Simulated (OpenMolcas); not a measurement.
# A workflow on SiPH3F2 (SMILES FP(F)[SiH3])

Wanted: a series of 9 runs (HF/ANO-S-MB, CASSCF(6,6)/ANO-S-VDZP, PC-NEVPT2(6,6)/ANO-S-VDZP, DMRG(6,6)/ANO-S-VDZP, RASSCF(6,6)/ANO-S-VDZP, CASPT2[IPEA 0.1](6,6)/ANO-S-VDZP, MC-PDFT[tLSDA](6,6)/ANO-S-VDZP) of F2H3PSi. 

The calculation is run with OpenMolcas 26.06.

### Step 1. The system as given

The species is SiPH3F2 (7 atoms), meant as a singlet with charge 0. As SMILES, `FP(F)[SiH3]`. The coordinates come from a GFN2-xTB relaxation.

Bond lengths: F1–P2 1.632 Å, P2–F3 1.632 Å, P2–Si4 2.297 Å, Si4–H5 1.463 Å, Si4–H6 1.462 Å, Si4–H7 1.461 Å. Angles: F1–P2–F3 94.0°, F1–P2–Si4 95.8°, F3–P2–Si4 95.5°, P2–Si4–H5 110.2°, P2–Si4–H6 105.9°, P2–Si4–H7 106.1°, H5–Si4–H6 111.4°, H5–Si4–H7 111.1°, H6–Si4–H7 111.9°.

### Step 2. The energy at HF/ANO-S-MB (run 1)

Contents of mol.xyz:

```xyz
7

F      1.606480    -0.707980     1.260600
P     -0.024520    -0.757930     1.278250
F     -0.105750    -2.119560     0.382560
Si    -0.318330     0.684090    -0.485350
H      0.550240     0.302110    -1.599030
H      0.019410     2.012710     0.021820
H     -1.727530     0.586560    -0.858840
```

Contents of step1.inp:

```
>>> EXPORT MOLCAS_PRINT=2

&GATEWAY
  Coord
  mol.xyz
  Basis
  ANO-S-MB
  Group
  NoSym

&SEWARD

&SCF
  PrOrbitals
  1 2
```

Command:

```sh
$ export MOLCAS_MEM=1860
$ pymolcas step1.inp > step1.log
```

What it wrote, shortened:

```text
--- Start Module: gateway ---
[...]
--- Stop Module: gateway /rc=_RC_ALL_IS_WELL_ ---
--- Start Module: seward ---
[...]
      Basis functions           31
--- Stop Module: seward /rc=_RC_ALL_IS_WELL_ ---
--- Start Module: scf ---
[...]
       Convergence after   9 Iterations
[...]
::    Total SCF energy                               -829.9996338383
[...]
      Total spin, S                                     0.0000000000
[...]
      Total electronic charge=   50.000000
      Total            charge=   -0.000000
[...]
      Dipole Moment (debye):
      Origin of the operator (angstrom)=    0.1768   -0.5515    0.5479
                   X= -1.4239E+00               Y=  1.6737E+00               Z=  8.3152E-02           Total=  2.1990E+00
      Quadrupole Moment (debye*angstrom):
[...]
--- Stop Module: scf /rc=_RC_ALL_IS_WELL_ ---
[...]
```

Wall time 1.8 s (1 thread of Arm Neoverse V2, shared host); peak memory 0.37 GiB.

### Step 3. The excited states at CASSCF(6,6)/ANO-S-VDZP (RICD fitting, 2 states averaged) (run 2)

mol.xyz is that of step 2.

Contents of step2.inp:

```
&GATEWAY
 Coord=mol.xyz
 Basis=ANO-S-MB
 Group=NoSym

&SEWARD

&RASSCF
 FileOrb=$CurrDir/step1.ScfOrb
 Alter=3
 1 16 25
 1 26 29
 1 28 30
 Spin=1
 Nactel=6 0 0
 Inactive=22
 Ras2=6
 CIRoot=2 2 1
 OrbListing=Nothing
>>> COPY $Project.RunFile RUNFIL1
>>> COPY $Project.RasOrb INPORB

&GATEWAY
 Coord=mol.xyz
 Basis=ANO-S-VDZP
 Group=NoSym
 RICD

&SEWARD
>>> COPY $Project.RunFile RUNFIL2

&EXPBAS

&RASSCF
 FileOrb=$Project.ExpOrb
 Spin=1
 Nactel=6 0 0
 Inactive=22
 Ras2=6
 CIRoot=2 2 1
 OrbListing=Nothing
```

Command:

```sh
$ export MOLCAS_MEM=1860
$ pymolcas step2.inp > step2.log
```

What it wrote, shortened:

```text
[...]
      Basis functions           31
[...]
      Number of active orbitals                  6
[...]
      Spin quantum number                      0.0
[...]
      Active orbitals                            6
[...]
      Number of CSFs                           175
[...]
      Number of root(s) required                 2
[...]
      Convergence after 47 iterations
[...]
      printout of CI-coefficients larger than  0.05 for root  1
      energy=    -830.027188
      conf/sym  111111     Coeff  Weight
             1  222000  -0.98717 0.97450
            11  220200   0.05668 0.00321
            26  u2du0d  -0.08948 0.00801
            41  022200   0.06645 0.00442
            46  022002   0.05836 0.00341
[...]
      Natural orbitals and occupation numbers for root  1
      sym 1:   1.971586   1.997366   1.979824   0.026604   0.002500   0.022120
      Natural orbitals and occupation numbers for root  2
      sym 1:   1.970077   1.001234   1.980988   0.028809   0.998724   0.020169
      ************************************************************************************************************************
      *                                                    Final results                                                     *
[...]
::    RASSCF root number  1 Total energy:   -830.02718804
::    RASSCF root number  2 Total energy:   -829.76836502
[...]
      Basis functions           79
[...]
      Convergence after 15 iterations
[...]
      Natural orbitals and occupation numbers for root  1
      sym 1:   1.980196   1.995945   1.983880   0.020784   0.003792   0.015403
      Natural orbitals and occupation numbers for root  2
      sym 1:   1.979617   1.000962   1.984560   0.021367   0.999698   0.013796
      ************************************************************************************************************************
      *                                                    Final results                                                     *
[...]
::    RASSCF root number  1 Total energy:   -830.40837289
::    RASSCF root number  2 Total energy:   -830.21852212
[...]
      Total electronic charge=   50.000000
      Total            charge=   -0.000000
[...]
      Dipole Moment (debye):
      Origin of the operator (angstrom)=    0.1768   -0.5515    0.5479
                   X= -1.4424E+00               Y=  2.3702E+00               Z= -1.0105E+00           Total=  2.9529E+00
      Quadrupole Moment (debye*angstrom):
[...]
```

Wall time 9.9 s (1 thread of Arm Neoverse V2, shared host); peak memory 0.37 GiB.

Runs 3 to 7 aren't shown in full; the table further down has their settings and results.

### Step 4. The excited states at MC-PDFT[tLSDA](6,6)/ANO-S-VDZP (RICD fitting, hybrid share 0.25, 2 states averaged) (run 8)

mol.xyz is that of step 3.

Contents of step8.input:

```
&GATEWAY
Coord
mol.xyz
Basis
ANO-S-VDZP
Group
NoSym
RICD
&SEWARD
&RASSCF
FileOrb
$CurrDir/step2.RasOrb
Spin
1
Nactel
6 0 0
Inactive
22
Ras2
6
CIRoot
2 2 1
OrbListing
Nothing
CMSI
&MCPDFT
KSDFT
T:LSDA
MSPDFT
Lambda
0.25
```

Command:

```sh
$ export MOLCAS_MEM=1860
$ pymolcas step8.input > step8.log
```

What it wrote, shortened:

```text
--- Start Module: gateway ---
[...]
--- Stop Module: gateway /rc=_RC_ALL_IS_WELL_ ---
[...]
      Basis functions           79
[...]
--- Start Module: rasscf ---
[...]
      Number of active orbitals                  6
[...]
      Spin quantum number                      0.0
[...]
      Active orbitals                            6
[...]
      Number of CSFs                           175
[...]
      Number of root(s) required                 2
[...]
      Convergence after  4 iterations
[...]
      printout of CI-coefficients larger than  0.05 for root  1
      energy=    -830.313246
      conf/sym  111111     Coeff  Weight
             1  222000  -0.69897 0.48856
             6  2u20d0   0.70159 0.49223
            26  u2du0d  -0.05851 0.00342
[...]
      Natural orbitals and occupation numbers for root  1
      sym 1:   1.979873   1.837014   1.984594   0.021079   0.163780   0.013660
      Natural orbitals and occupation numbers for root  2
      sym 1:   1.979883   1.838775   1.984592   0.021085   0.162000   0.013665
      ************************************************************************************************************************
      *                                                    Final results                                                     *
[...]
::    RASSCF root number  1 Total energy:   -830.31324646
::    RASSCF root number  2 Total energy:   -830.31364855
[...]
      Total electronic charge=   50.000000
      Total            charge=   -0.000000
[...]
      Dipole Moment (debye):
      Origin of the operator (angstrom)=    0.1768   -0.5515    0.5479
                   X= -1.1689E+00               Y=  2.9417E+00               Z= -6.4797E-01           Total=  3.2310E+00
      Quadrupole Moment (debye*angstrom):
[...]
--- Stop Module: rasscf /rc=_RC_ALL_IS_WELL_ ---
[...]
--- Start Module: mcpdft ---
[...]
 ###    WARNING: Deprecation warning: KSDF should be replaced                ###
 ###    with FUNC keyword                                                    ###
 ###############################################################################
[...]
::    MSPDFT root number  1 Total energy:   -829.87711699
::    MSPDFT root number  2 Total energy:   -829.68726669
[...]
--- Stop Module: mcpdft /rc=_RC_ALL_IS_WELL_ ---
[...]
```

It took 5.4 s on 1 thread of Arm Neoverse V2, shared host; peak memory 0.083 GiB.

### Step 5. Energy and forces at CASSCF(6,6)/ANO-S-VDZP (RICD fitting, root 2, 2 states averaged) (run 9)

mol.xyz is that of step 4.

Contents of step9.inp:

```
&GATEWAY
 Coord=mol.xyz
 Basis=ANO-S-VDZP
 Group=NoSym
 RICD

&SEWARD

&RASSCF
 FileOrb=$CurrDir/step2.RasOrb
 Spin=1
 Nactel=6 0 0
 Inactive=22
 Ras2=6
 CIRoot=2 2 1
 RlxRoot=2
 OrbListing=Nothing

&ALASKA
```

Command:

```sh
$ export MOLCAS_MEM=1860
$ pymolcas step9.inp > step9.log
```

What it wrote, shortened:

```text
--- Start Module: gateway ---
[...]
--- Stop Module: gateway /rc=_RC_ALL_IS_WELL_ ---
[...]
      Basis functions           79
[...]
      Number of active orbitals                  6
[...]
      Spin quantum number                      0.0
[...]
      Active orbitals                            6
[...]
      Number of CSFs                           175
[...]
      Number of root(s) required                 2
[...]
      Convergence after  4 iterations
[...]
      printout of CI-coefficients larger than  0.05 for root  1
      energy=    -830.408373
      conf/sym  111111     Coeff  Weight
             1  222000  -0.98998 0.98006
            11  220200   0.05299 0.00281
            26  u2du0d  -0.08287 0.00687
            41  022200   0.05730 0.00328
[...]
      Natural orbitals and occupation numbers for root  1
      sym 1:   1.980197   1.995945   1.983880   0.020783   0.003792   0.015403
      Natural orbitals and occupation numbers for root  2
      sym 1:   1.979617   1.000950   1.984560   0.021367   0.999710   0.013796
      ************************************************************************************************************************
      *                                                    Final results                                                     *
[...]
::    RASSCF root number  1 Total energy:   -830.40837274
::    RASSCF root number  2 Total energy:   -830.21852227
[...]
      Total electronic charge=   50.000000
      Total            charge=   -0.000000
[...]
--- Start Module: mclr ---
[...]
      Dipole Moment (debye):
      Origin of the operator (angstrom)=    0.1768   -0.5515    0.5479
                   X= -1.6105E+00               Y=  2.6685E+00               Z= -1.1614E+00           Total=  3.3262E+00
      Quadrupole Moment (debye*angstrom):
[...]
--- Stop Module: mclr /rc=_RC_ALL_IS_WELL_ ---
[...]
--- Start Module: alaska ---
[...]
--- Stop Module: alaska /rc=_RC_ALL_IS_WELL_ ---
[...]
```

Wall time 8.7 s (1 thread of Arm Neoverse V2, shared host); peak memory 0.083 GiB.

### Step 6. All runs side by side

| run | level | integral approximation | task | partner | energy (Eh) | dipole moment (D) of the reference | wall time |
| --- | --- | --- | --- | --- | --- | --- | --- |
| 1 | HF/ANO-S-MB | none | energy | base | -829.999634 | 2.20 | 1.8 s |
| 2 | CASSCF(6,6)/ANO-S-VDZP (RICD fitting, 2 states averaged) | RICD | excited | base | -830.408373 | 3.36 | 9.9 s |
| 3 | PC-NEVPT2(6,6)/ANO-S-VDZP (RICD fitting, pt2 variant PC-NEVPT2) | RICD | energy | triplet | -830.849552 | 2.99 | 6.3 s |
| 4 | DMRG(6,6)/ANO-S-VDZP (RICD fitting, bond dimension 256) | RICD | energy | base | -830.423000 | 2.98 | 11 s |
| 5 | RASSCF(6,6)/ANO-S-VDZP (RICD fitting, 2 states averaged) | RICD | excited | base | -830.400472 | 3.33 | 17 s |
| 6 | CASPT2[IPEA 0.1](6,6)/ANO-S-VDZP (RICD fitting, ipea shift 0.1 Eh, pt2 variant XMS, 2 states averaged, sigma1 shift 0.2) | RICD | excited | base | -831.008801 | 3.36 | 6.9 s |
| 7 | CASSCF(6,6)/ANO-S-VDZP (RICD fitting) | RICD | optimise | base | -830.425018 | 2.82 | 61 s |
| 8 | MC-PDFT[tLSDA](6,6)/ANO-S-VDZP (RICD fitting, hybrid share 0.25, 2 states averaged) | RICD | excited | base | -829.877117 | – | 5.4 s |
| 9 | CASSCF(6,6)/ANO-S-VDZP (RICD fitting, root 2, 2 states averaged) | RICD | gradient | base | -830.218522 | – | 8.7 s |

### Step 7. Results

| quantity | value |
| --- | --- |
| run 9, CASSCF(6,6)/ANO-S-VDZP: energy of root 2 | -830.21852 Eh |
| run 9, CASSCF(6,6)/ANO-S-VDZP: largest force on an atom | 1.914 eV/Å |
| run 9, CASSCF(6,6)/ANO-S-VDZP: lowest excitation energy within this active space | 5.17 eV |

**Reading.** In run 1 the basis is minimal, so the values are rough. All runs together took 2.1 min, the longest 61 s.
